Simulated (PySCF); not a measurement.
**C2H3BO2: electronic excitations at several levels of theory**

How much do the electronic excitations of C2H3BO2 (`C#CB(O)O`) depend on the level of theory, and what does each level cost?

Programs: PySCF 2.14.0, with density-fitted response routines of our own. Each step states its level of theory. These are calculated values for one molecule in the gas phase, unless marked as measured. Atoms count from 0, in the outputs and in this text.

## (1) The starting structure

8 atoms, charge 0, multiplicity 1; geometry from: GFN2-xTB. The atoms were then displaced at random by about 0.01 Å, so the start is not that level's minimum.

Bonds of the start (Å): C0–C1 1.23, C1–B2 1.55, B2–O3 1.34, B2–O4 1.35, C0–H5 1.03, O3–H6 0.98, O4–H7 0.94.

## (2) Geometry optimisation at PBE0-D3(BJ)/def2-SVP

The job: settings as JSON, then the geometry in Å.

```
{"job": {"xc": "PBE0", "basis": "def2-SVP", "d3": "d3bj", "grid": 1, "shake": 0.01, "kind": "geom"}, "charge": 0, "multiplicity": 1}
C      2.295160     0.171720    -0.034910
C      1.072500     0.089360    -0.021810
B     -0.467680    -0.039600    -0.004750
O     -0.971670    -0.753990     1.005920
O     -1.153510     0.565880    -0.992790
H      3.318320     0.291430    -0.057940
H     -1.950020    -0.829930     1.018590
H     -2.087970     0.485990    -0.964770
```

Command:

```
OMP_NUM_THREADS=1 python probes_run.py task.json out
```

The driver reads the jobs from task.json and runs them one after another.

The log of the run:

```text
step   0  E = -252.88017031  max force = 0.060768
step   1  E = -252.88248477  max force = 0.020777
step   2  E = -252.88316855  max force = 0.008254
step   3  E = -252.88358074  max force = 0.010989
step   4  E = -252.88382253  max force = 0.002625
step   5  E = -252.88388936  max force = 0.001190
step   6  E = -252.88389925  max force = 0.000603
step   7  E = -252.88390253  max force = 0.000339
optimisation converged
```

Wall time 16 s (1 thread of Arm Neoverse V1, shared host); peak memory 0.35 GiB.

Relaxation path:

| step | energy from step 0 (eV) | largest force component (eV/Å) |
| --- | --- | --- |
| 0 | 0.0000 | 3.1248 |
| 1 | -0.0630 | 1.0684 |
| 2 | -0.0816 | 0.4244 |
| 3 | -0.0928 | 0.5651 |
| 4 | -0.0994 | 0.1350 |
| 5 | -0.1012 | 0.0612 |
| 6 | -0.1015 | 0.0310 |
| 7 | -0.1016 | 0.0174 |

Distances of close pairs at the start and the end, largest changes first:

| bond | before (Å) | after (Å) | change (Å) |
| --- | --- | --- | --- |
| C0–H5 | 1.030 | 1.075 | +0.045 |
| B2–O3 | 1.336 | 1.362 | +0.025 |
| O4–H7 | 0.938 | 0.962 | +0.023 |
| O3–H6 | 0.981 | 0.962 | -0.020 |
| B2–O4 | 1.347 | 1.361 | +0.015 |
| C0–C1 | 1.226 | 1.215 | -0.010 |
| C1–B2 | 1.546 | 1.541 | -0.004 |

The final coordinates are the input of the step that follows.

| at the end point | value |
| --- | --- |
| point group (found at 0.08 Å tolerance) | C2v |
| rotational constants (GHz, main isotopes) | 10.240, 3.674, 2.704 |
| dipole moment (D) | 2.65 |

## (3) TDDFT and polarisability: wB97X-D/def2-SVPD

The job: settings as JSON, then the geometry in Å.

```
{"job": {"kind": "uv", "xc": "wB97X-D", "basis": "def2-SVPD", "ip": true}, "charge": 0, "multiplicity": 1}
C      2.284093     0.281482    -0.043173
C      1.078243     0.132581    -0.021032
B     -0.451040    -0.058859     0.004148
O     -0.980667    -0.782972     1.028277
O     -1.170719     0.507884    -1.002927
H      3.350814     0.415425    -0.064897
H     -1.936324    -0.886454     1.002978
H     -2.121391     0.371369    -0.954027
```

With the program's defaults for keys left out, this is: TDDFT wB97X-D/def2-SVPD, vertical, gas phase, core orbitals frozen in the response.

The log of the run:

```text
coarse grid: 7296 points
cycle   1  E = -252.9200171273  dE =  6.929e-01  |g| = 8.274e-01  |ddm| = 6.818e+00
cycle   2  E = -252.9193022044  dE =  7.149e-04  |g| = 8.858e-01  |ddm| = 1.734e+00
cycle   3  E = -253.0575579755  dE = -1.383e-01  |g| = 6.080e-02  |ddm| = 9.539e-01
cycle   4  E = -253.0582900177  dE = -7.320e-04  |g| = 3.260e-02  |ddm| = 2.402e-01
cycle   5  E = -253.0585179113  dE = -2.279e-04  |g| = 1.520e-02  |ddm| = 7.631e-02
cycle   6  E = -253.0585747995  dE = -5.689e-05  |g| = 2.115e-03  |ddm| = 3.032e-02
cycle   7  E = -253.0585762878  dE = -1.488e-06  |g| = 3.988e-04  |ddm| = 9.142e-03
final grid: 72160 points
cycle   8  E = -253.1041897733  dE = -6.557e-05  |g| = 4.423e-03  |ddm| = 1.270e-01
cycle   9  E = -253.1041907114  dE = -9.381e-07  |g| = 4.477e-03  |ddm| = 1.419e-02
cycle  10  E = -253.1041942305  dE = -3.519e-06  |g| = 3.921e-04  |ddm| = 4.202e-03
cycle  11  E = -253.1041942804  dE = -4.996e-08  |g| = 2.704e-04  |ddm| = 1.423e-03
cycle  12  E = -253.1041942985  dE = -1.802e-08  |g| = 8.925e-05  |ddm| = 4.086e-04
cycle  13  E = -253.1041943008  dE = -2.324e-09  |g| = 1.540e-05  |ddm| = 1.626e-04
cycle  14  E = -253.1041943009  dE = -1.144e-10  |g| = 2.785e-06  |ddm| = 6.368e-05
converged SCF energy = -253.1041943009

Static polarisability (au): isotropic 44.380, principal 31.785 38.729 62.627

Singlet excitations
state   eV       nm        f      main configurations
  1   5.6037    221.3   0.00000   H->L+1 0.97
  2   6.2580    198.1   0.03758   H-1->L+1 0.66, H->L+2 0.24
  3   6.8080    182.1   0.00000   H-1->L+2 0.74, H-1->L+4 0.24
  4   7.7707    159.6   0.03057   H->L 0.82, H->L+3 0.13
  5   7.7826    159.3   0.00979   H-1->L 0.86
  6   8.1743    151.7   0.00001   H-2->L 0.91
  7   8.5150    145.6   0.03075   H->L+3 0.73, H->L 0.11
  8   8.6181    143.9   0.08647   H-1->L+3 0.83
  9   8.6402    143.5   0.00001   H-3->L+1 0.96
 10   8.6612    143.1   0.02767   H-2->L+1 0.53, H-3->L 0.35

Triplet excitations (Tamm-Dancoff, eV): 4.8485 5.2237 5.7096 6.4451
Vertical ionisation energy (delta-SCF) = 10.6465 eV
```

Wall time 23 s (1 thread of Arm Neoverse V1, shared host); peak memory 0.59 GiB.

Frontier orbitals and where they lie:

| orbital | eV | atoms |
| --- | --- | --- |
| HOMO−3 | -12.31 | O4 43 %, O3 43 %, B2 7 % |
| HOMO−2 | -11.79 | O3 43 %, O4 43 %, B2 8 % |
| HOMO−1 | -10.07 | C1 43 %, C0 42 %, B2 6 % |
| HOMO | -9.99 | C0 45 %, C1 44 %, H5 4 % |
| LUMO | 1.13 | B2 45 %, O4 16 %, O3 16 % |
| LUMO+1 | 1.38 | C0 28 %, C1 26 %, B2 22 % |
| LUMO+2 | 2.50 | C0 25 %, C1 22 %, O4 14 % |

With each of the 10 states as a Gaussian band of 0.4 eV half-width at 1/e, the curve within the window shown has maxima at 198 nm (ε 1,500), 144 nm (ε 5,800) L/(mol cm). Beyond the last state computed it falls off for lack of states. The curve at chosen wavelengths:

```json
{"nm": "138", "ε (L/mol/cm)": "2675"}
{"nm": "142", "ε (L/mol/cm)": "5418"}
{"nm": "147", "ε (L/mol/cm)": "4757"}
{"nm": "151", "ε (L/mol/cm)": "2602"}
{"nm": "155", "ε (L/mol/cm)": "1797"}
{"nm": "160", "ε (L/mol/cm)": "1674"}
{"nm": "164", "ε (L/mol/cm)": "1181"}
{"nm": "169", "ε (L/mol/cm)": "456"}
{"nm": "173", "ε (L/mol/cm)": "156"}
{"nm": "177", "ε (L/mol/cm)": "89"}
{"nm": "182", "ε (L/mol/cm)": "249"}
{"nm": "186", "ε (L/mol/cm)": "574"}
{"nm": "190", "ε (L/mol/cm)": "1013"}
{"nm": "195", "ε (L/mol/cm)": "1449"}
{"nm": "199", "ε (L/mol/cm)": "1507"}
{"nm": "203", "ε (L/mol/cm)": "1294"}
{"nm": "208", "ε (L/mol/cm)": "843"}
{"nm": "212", "ε (L/mol/cm)": "507"}
{"nm": "216", "ε (L/mol/cm)": "267"}
{"nm": "221", "ε (L/mol/cm)": "103"}
{"nm": "225", "ε (L/mol/cm)": "43"}
{"nm": "230", "ε (L/mol/cm)": "13"}
{"nm": "234", "ε (L/mol/cm)": "4"}
{"nm": "238", "ε (L/mol/cm)": "1"}
{"nm": "243", "ε (L/mol/cm)": "0"}
{"nm": "247", "ε (L/mol/cm)": "0"}
```

Ground-state properties from the same run:

| property | computed |
| --- | --- |
| dipole moment (D) | 2.36 |
| polarisability (Å³) | 6.58 |
| HOMO–LUMO gap (eV) | 11.12 |
| −ε(HOMO) (eV) | 9.99 |

## (4) Excited states and response: LC-wPBE/def2-SVPD

Settings changed since step 3:

```diff
@@ -1,2 +1,2 @@
-{"job": {"kind": "uv", "xc": "wB97X-D", "basis": "def2-SVPD", "ip": true}, "charge": 0, "multiplicity": 1}
+{"job": {"kind": "uv", "xc": "LC-wPBE", "basis": "def2-SVPD", "ip": true}, "charge": 0, "multiplicity": 1}
 C      2.284093     0.281482    -0.043173
```

Level: TDDFT LC-wPBE/def2-SVPD, vertical, gas phase, core orbitals frozen in the response.

The log of the run:

```text
coarse grid: 7296 points
cycle   1  E = -252.8321206072  dE =  7.260e-01  |g| = 8.032e-01  |ddm| = 6.770e+00
cycle   2  E = -252.8614189825  dE = -2.930e-02  |g| = 7.726e-01  |ddm| = 1.534e+00
cycle   3  E = -252.9643133392  dE = -1.029e-01  |g| = 5.636e-02  |ddm| = 8.839e-01
cycle   4  E = -252.9650976409  dE = -7.843e-04  |g| = 2.438e-02  |ddm| = 3.443e-01
cycle   5  E = -252.9652246741  dE = -1.270e-04  |g| = 1.350e-02  |ddm| = 8.828e-02
cycle   6  E = -252.9652688546  dE = -4.418e-05  |g| = 2.188e-03  |ddm| = 3.382e-02
cycle   7  E = -252.9652704979  dE = -1.643e-06  |g| = 4.980e-04  |ddm| = 8.304e-03
final grid: 72160 points
cycle   8  E = -253.0198450811  dE = -2.455e-05  |g| = 1.776e-03  |ddm| = 7.585e-02
cycle   9  E = -253.0198458042  dE = -7.231e-07  |g| = 8.206e-04  |ddm| = 1.050e-02
cycle  10  E = -253.0198459828  dE = -1.786e-07  |g| = 3.669e-04  |ddm| = 2.468e-03
cycle  11  E = -253.0198460119  dE = -2.914e-08  |g| = 1.647e-04  |ddm| = 1.116e-03
cycle  12  E = -253.0198460192  dE = -7.283e-09  |g| = 2.199e-05  |ddm| = 2.852e-04
cycle  13  E = -253.0198460195  dE = -2.714e-10  |g| = 1.273e-05  |ddm| = 7.231e-05
converged SCF energy = -253.0198460195

Static polarisability (au): isotropic 43.070, principal 30.719 37.726 60.765

Singlet excitations
state   eV       nm        f      main configurations
  1   5.6571    219.2   0.00000   H->L+1 0.93
  2   6.3477    195.3   0.03230   H-1->L+1 0.64, H->L+5 0.19, H->L+3 0.14
  3   6.8242    181.7   0.00000   H-1->L+5 0.54, H-1->L+3 0.40
  4   8.4247    147.2   0.01989   H-1->L 0.62, H-1->L+2 0.15, H->L 0.08
  5   8.4278    147.1   0.03317   H->L 0.44, H->L+2 0.21, H-2->L 0.16
  6   8.4314    147.1   0.00757   H-2->L 0.68, H->L 0.09
  7   8.9450    138.6   0.00012   H-3->L 0.49, H-2->L+1 0.30, H->L+2 0.09
  8   8.9720    138.2   0.00002   H-3->L+1 0.91
  9   9.1417    135.6   0.08702   H-1->L+2 0.68, H-1->L 0.13
 10   9.1512    135.5   0.06014   H->L+2 0.44, H->L 0.22, H->L+4 0.15

Triplet excitations (Tamm-Dancoff, eV): 4.6641 5.1038 5.4747 6.3628
Vertical ionisation energy (delta-SCF) = 10.7004 eV
```

It took 31 s on 1 thread of Arm Neoverse V1, shared host; peak memory 0.57 GiB.

In short: HOMO -10.93 eV, LUMO 1.14 eV; lowest singlet 5.66 eV.

## (5) Ultraviolet spectrum: PBE0/6-31G*

Settings changed since step 4:

```diff
@@ -1,2 +1,2 @@
-{"job": {"kind": "uv", "xc": "LC-wPBE", "basis": "def2-SVPD", "ip": true}, "charge": 0, "multiplicity": 1}
+{"job": {"kind": "uv", "xc": "PBE0", "basis": "6-31G*"}, "charge": 0, "multiplicity": 1}
 C      2.284093     0.281482    -0.043173
```

Method: TDDFT PBE0/6-31G*, vertical, gas phase, core orbitals frozen in the response.

The log of the run:

```text
coarse grid: 7296 points
cycle   1  E = -252.9438719355  dE =  7.029e-01  |g| = 8.599e-01  |ddm| = 2.948e+00
cycle   2  E = -252.8454049471  dE =  9.847e-02  |g| = 1.127e+00  |ddm| = 1.565e+00
cycle   3  E = -253.0849402522  dE = -2.395e-01  |g| = 1.468e-01  |ddm| = 9.502e-01
cycle   4  E = -253.0892272716  dE = -4.287e-03  |g| = 7.688e-02  |ddm| = 1.646e-01
cycle   5  E = -253.0906758218  dE = -1.449e-03  |g| = 1.511e-02  |ddm| = 6.833e-02
cycle   6  E = -253.0907353367  dE = -5.951e-05  |g| = 1.986e-03  |ddm| = 1.424e-02
cycle   7  E = -253.0907363357  dE = -9.991e-07  |g| = 4.216e-04  |ddm| = 2.046e-03
final grid: 72160 points
cycle   8  E = -253.0486958532  dE = -1.927e-05  |g| = 4.761e-03  |ddm| = 1.870e-02
cycle   9  E = -253.0486942449  dE =  1.608e-06  |g| = 5.817e-03  |ddm| = 8.453e-03
cycle  10  E = -253.0487013806  dE = -7.136e-06  |g| = 6.233e-04  |ddm| = 4.430e-03
cycle  11  E = -253.0487014652  dE = -8.464e-08  |g| = 1.323e-04  |ddm| = 6.279e-04
cycle  12  E = -253.0487014658  dE = -5.591e-10  |g| = 1.209e-04  |ddm| = 1.712e-04
cycle  13  E = -253.0487014695  dE = -3.711e-09  |g| = 1.717e-05  |ddm| = 1.045e-04
cycle  14  E = -253.0487014696  dE = -7.515e-11  |g| = 5.089e-06  |ddm| = 1.735e-05
converged SCF energy = -253.0487014696

Static polarisability (au): isotropic 33.152, principal 17.372 25.005 57.080

Singlet excitations
state   eV       nm        f      main configurations
  1   5.6522    219.4   0.00000   H->L 0.98
  2   6.3563    195.1   0.03967   H-1->L 0.69, H->L+1 0.30
  3   6.9352    178.8   0.00000   H-1->L+1 0.96
  4   8.1763    151.6   0.00249   H->L+2 1.00
  5   8.2127    151.0   0.00042   H-1->L+2 0.99
  6   8.2617    150.1   0.00000   H-3->L 0.99
  7   8.4304    147.1   0.06382   H-2->L 0.94
  8   8.8868    139.5   0.00001   H-2->L+2 0.98
  9   9.1774    135.1   0.77248   H->L+1 0.55, H-1->L 0.25, H-1->L+5 0.15
 10   9.3547    132.5   0.00439   H-2->L+1 0.97

Triplet excitations (Tamm-Dancoff, eV): 4.6794 5.1056 5.5427 6.4496
```

It took 4.2 s on 1 thread of Arm Neoverse V1, shared host; peak memory 0.4 GiB.

This run: HOMO -7.62 eV, LUMO 0.11 eV; lowest singlet 5.65 eV.

## (6) Excited states and response: PBE0/def2-SVP

Settings changed since step 5:

```diff
@@ -1,2 +1,2 @@
-{"job": {"kind": "uv", "xc": "PBE0", "basis": "6-31G*"}, "charge": 0, "multiplicity": 1}
+{"job": {"kind": "uv", "xc": "PBE0", "basis": "def2-SVP"}, "charge": 0, "multiplicity": 1}
 C      2.284093     0.281482    -0.043173
```

Method: TDDFT PBE0/def2-SVP, vertical, gas phase, core orbitals frozen in the response.

The log of the run:

```text
coarse grid: 7296 points
cycle   1  E = -252.6924924644  dE =  6.548e-01  |g| = 8.454e-01  |ddm| = 3.223e+00
cycle   2  E = -252.5866767580  dE =  1.058e-01  |g| = 1.129e+00  |ddm| = 1.615e+00
cycle   3  E = -252.8269892231  dE = -2.403e-01  |g| = 1.440e-01  |ddm| = 9.754e-01
cycle   4  E = -252.8310579384  dE = -4.069e-03  |g| = 7.692e-02  |ddm| = 1.549e-01
cycle   5  E = -252.8325128734  dE = -1.455e-03  |g| = 1.498e-02  |ddm| = 6.317e-02
cycle   6  E = -252.8325715587  dE = -5.869e-05  |g| = 2.070e-03  |ddm| = 1.597e-02
cycle   7  E = -252.8325726401  dE = -1.081e-06  |g| = 4.206e-04  |ddm| = 2.337e-03
final grid: 72160 points
cycle   8  E = -252.8800348414  dE = -2.244e-05  |g| = 5.606e-03  |ddm| = 1.935e-02
cycle   9  E = -252.8800308086  dE =  4.033e-06  |g| = 7.437e-03  |ddm| = 9.930e-03
cycle  10  E = -252.8800417433  dE = -1.093e-05  |g| = 4.883e-04  |ddm| = 5.504e-03
cycle  11  E = -252.8800418039  dE = -6.063e-08  |g| = 1.016e-04  |ddm| = 5.830e-04
cycle  12  E = -252.8800418060  dE = -2.002e-09  |g| = 4.847e-05  |ddm| = 1.164e-04
cycle  13  E = -252.8800418064  dE = -4.079e-10  |g| = 2.431e-05  |ddm| = 5.147e-05
converged SCF energy = -252.8800418064

Static polarisability (au): isotropic 34.612, principal 19.571 26.577 57.689

Singlet excitations
state   eV       nm        f      main configurations
  1   5.6507    219.4   0.00000   H->L 0.98
  2   6.3491    195.3   0.03936   H-1->L 0.68, H->L+2 0.30
  3   6.9226    179.1   0.00000   H-1->L+2 0.96
  4   7.8245    158.5   0.00381   H->L+1 1.00
  5   7.8722    157.5   0.00005   H-1->L+1 0.99
  6   8.1909    151.4   0.00000   H-3->L 0.99
  7   8.3595    148.3   0.05168   H-2->L 0.92
  8   8.5382    145.2   0.00001   H-2->L+1 0.98
  9   9.1300    135.8   0.77762   H->L+2 0.55, H-1->L 0.25, H-1->L+6 0.14
 10   9.2378    134.2   0.04464   H-3->L+1 0.91

Triplet excitations (Tamm-Dancoff, eV): 4.6980 5.1105 5.5483 6.4492
```

It took 4.6 s on 1 thread of Arm Neoverse V1, shared host; peak memory 0.42 GiB.

Key values: HOMO -7.87 eV, LUMO -0.14 eV; lowest singlet 5.65 eV.

## (7) TDDFT and polarisability: PBE0/def2-TZVP

Settings changed since step 6:

```diff
@@ -1,2 +1,2 @@
-{"job": {"kind": "uv", "xc": "PBE0", "basis": "def2-SVP"}, "charge": 0, "multiplicity": 1}
+{"job": {"kind": "uv", "xc": "PBE0", "basis": "def2-TZVP"}, "charge": 0, "multiplicity": 1}
 C      2.284093     0.281482    -0.043173
```

Method: TDDFT PBE0/def2-TZVP, vertical, gas phase, core orbitals frozen in the response.

The log of the run:

```text
coarse grid: 7296 points
cycle   1  E = -253.0278323183  dE =  6.907e-01  |g| = 9.008e-01  |ddm| = 2.958e+00
cycle   2  E = -252.8859406846  dE =  1.419e-01  |g| = 1.268e+00  |ddm| = 1.326e+00
cycle   3  E = -253.1720883544  dE = -2.861e-01  |g| = 1.498e-01  |ddm| = 8.559e-01
cycle   4  E = -253.1759502055  dE = -3.862e-03  |g| = 8.861e-02  |ddm| = 1.161e-01
cycle   5  E = -253.1777857052  dE = -1.835e-03  |g| = 2.148e-02  |ddm| = 5.206e-02
cycle   6  E = -253.1778976762  dE = -1.120e-04  |g| = 2.346e-03  |ddm| = 1.488e-02
cycle   7  E = -253.1778988831  dE = -1.207e-06  |g| = 5.285e-04  |ddm| = 2.034e-03
final grid: 72160 points
cycle   8  E = -253.1720600391  dE = -5.289e-05  |g| = 5.495e-03  |ddm| = 8.084e-02
cycle   9  E = -253.1720567565  dE =  3.283e-06  |g| = 6.974e-03  |ddm| = 7.185e-03
cycle  10  E = -253.1720658070  dE = -9.050e-06  |g| = 7.355e-04  |ddm| = 3.978e-03
cycle  11  E = -253.1720658864  dE = -7.938e-08  |g| = 3.227e-04  |ddm| = 6.546e-04
cycle  12  E = -253.1720659040  dE = -1.765e-08  |g| = 1.856e-04  |ddm| = 2.560e-04
cycle  13  E = -253.1720659126  dE = -8.536e-09  |g| = 2.191e-05  |ddm| = 1.001e-04
cycle  14  E = -253.1720659127  dE = -1.141e-10  |g| = 5.070e-06  |ddm| = 1.688e-05
converged SCF energy = -253.1720659127

Static polarisability (au): isotropic 41.312, principal 27.000 34.848 62.089

Singlet excitations
state   eV       nm        f      main configurations
  1   5.5822    222.1   0.00000   H->L 0.98
  2   6.2457    198.5   0.03928   H-1->L 0.68, H->L+2 0.30
  3   6.8008    182.3   0.00000   H-1->L+2 0.94
  4   7.2971    169.9   0.00533   H->L+1 0.99
  5   7.3476    168.7   0.00000   H-1->L+1 0.99
  6   8.1458    152.2   0.00001   H-2->L+1 0.93
  7   8.1810    151.6   0.00001   H-3->L 0.93
  8   8.2433    150.4   0.03780   H-2->L 0.88, H-3->L+1 0.11
  9   8.8160    140.6   0.74990   H->L+2 0.57, H-1->L 0.24
 10   8.8301    140.4   0.00401   H-3->L+1 0.59, H->L+3 0.32

Triplet excitations (Tamm-Dancoff, eV): 4.6689 5.0560 5.4870 6.3597
```

Wall time 12 s (1 thread of Arm Neoverse V1, shared host); peak memory 0.72 GiB.

Key values: HOMO -8.03 eV, LUMO -0.39 eV; lowest singlet 5.58 eV.

## (8) Excited states and response: PBE0/aug-cc-pVDZ

Settings changed since step 7:

```diff
@@ -1,2 +1,2 @@
-{"job": {"kind": "uv", "xc": "PBE0", "basis": "def2-TZVP"}, "charge": 0, "multiplicity": 1}
+{"job": {"kind": "uv", "xc": "PBE0", "basis": "aug-cc-pVDZ"}, "charge": 0, "multiplicity": 1}
 C      2.284093     0.281482    -0.043173
```

Method: TDDFT PBE0/aug-cc-pVDZ, vertical, gas phase, core orbitals frozen in the response.

The log of the run:

```text
coarse grid: 7296 points
cycle   1  E = -252.9612918774  dE =  7.059e-01  |g| = 8.339e-01  |ddm| = 1.359e+01
cycle   2  E = -252.8211662252  dE =  1.401e-01  |g| = 1.195e+00  |ddm| = 3.642e+00
cycle   3  E = -253.0941318313  dE = -2.730e-01  |g| = 1.437e-01  |ddm| = 1.590e+00
cycle   4  E = -253.0982673034  dE = -4.135e-03  |g| = 7.639e-02  |ddm| = 4.558e-01
cycle   5  E = -253.0996641193  dE = -1.397e-03  |g| = 1.782e-02  |ddm| = 1.551e-01
cycle   6  E = -253.0997484160  dE = -8.430e-05  |g| = 2.029e-03  |ddm| = 7.560e-02
cycle   7  E = -253.0997494315  dE = -1.016e-06  |g| = 4.147e-04  |ddm| = 9.398e-03
final grid: 72160 points
cycle   8  E = -253.1043548005  dE = -2.471e-05  |g| = 4.856e-03  |ddm| = 1.586e-01
cycle   9  E = -253.1043524010  dE =  2.399e-06  |g| = 6.181e-03  |ddm| = 4.037e-02
cycle  10  E = -253.1043606027  dE = -8.202e-06  |g| = 6.686e-04  |ddm| = 1.697e-02
cycle  11  E = -253.1043607007  dE = -9.807e-08  |g| = 1.137e-04  |ddm| = 3.381e-03
cycle  12  E = -253.1043607030  dE = -2.291e-09  |g| = 6.135e-05  |ddm| = 3.309e-04
cycle  13  E = -253.1043607038  dE = -7.233e-10  |g| = 2.866e-05  |ddm| = 1.655e-04
converged SCF energy = -253.1043607038

Static polarisability (au): isotropic 45.101, principal 31.663 39.050 64.590

Singlet excitations
state   eV       nm        f      main configurations
  1   5.5517    223.3   0.00000   H->L+1 0.98
  2   6.2036    199.9   0.04142   H-1->L+1 0.68, H->L+2 0.18, H->L+5 0.09
  3   6.6248    187.2   0.00654   H->L 0.99
  4   6.6829    185.5   0.00008   H-1->L 0.99
  5   6.7324    184.2   0.00000   H-1->L+2 0.61, H-1->L+5 0.29
  6   7.4520    166.4   0.03374   H->L+3 0.98
  7   7.5663    163.9   0.04222   H-1->L+3 0.98
  8   7.6341    162.4   0.00001   H-2->L 0.96
  9   7.9566    155.8   0.07378   H->L+2 0.59, H->L+5 0.33
 10   8.0406    154.2   0.00002   H->L+4 0.77, H-1->L+5 0.14

Triplet excitations (Tamm-Dancoff, eV): 4.6586 5.0454 5.4790 6.3153
```

Wall time 9.1 s (1 thread of Arm Neoverse V1, shared host); peak memory 0.61 GiB.

Key values: HOMO -8.06 eV, LUMO -0.64 eV; lowest singlet 5.55 eV.

[end of part 1 of 2]
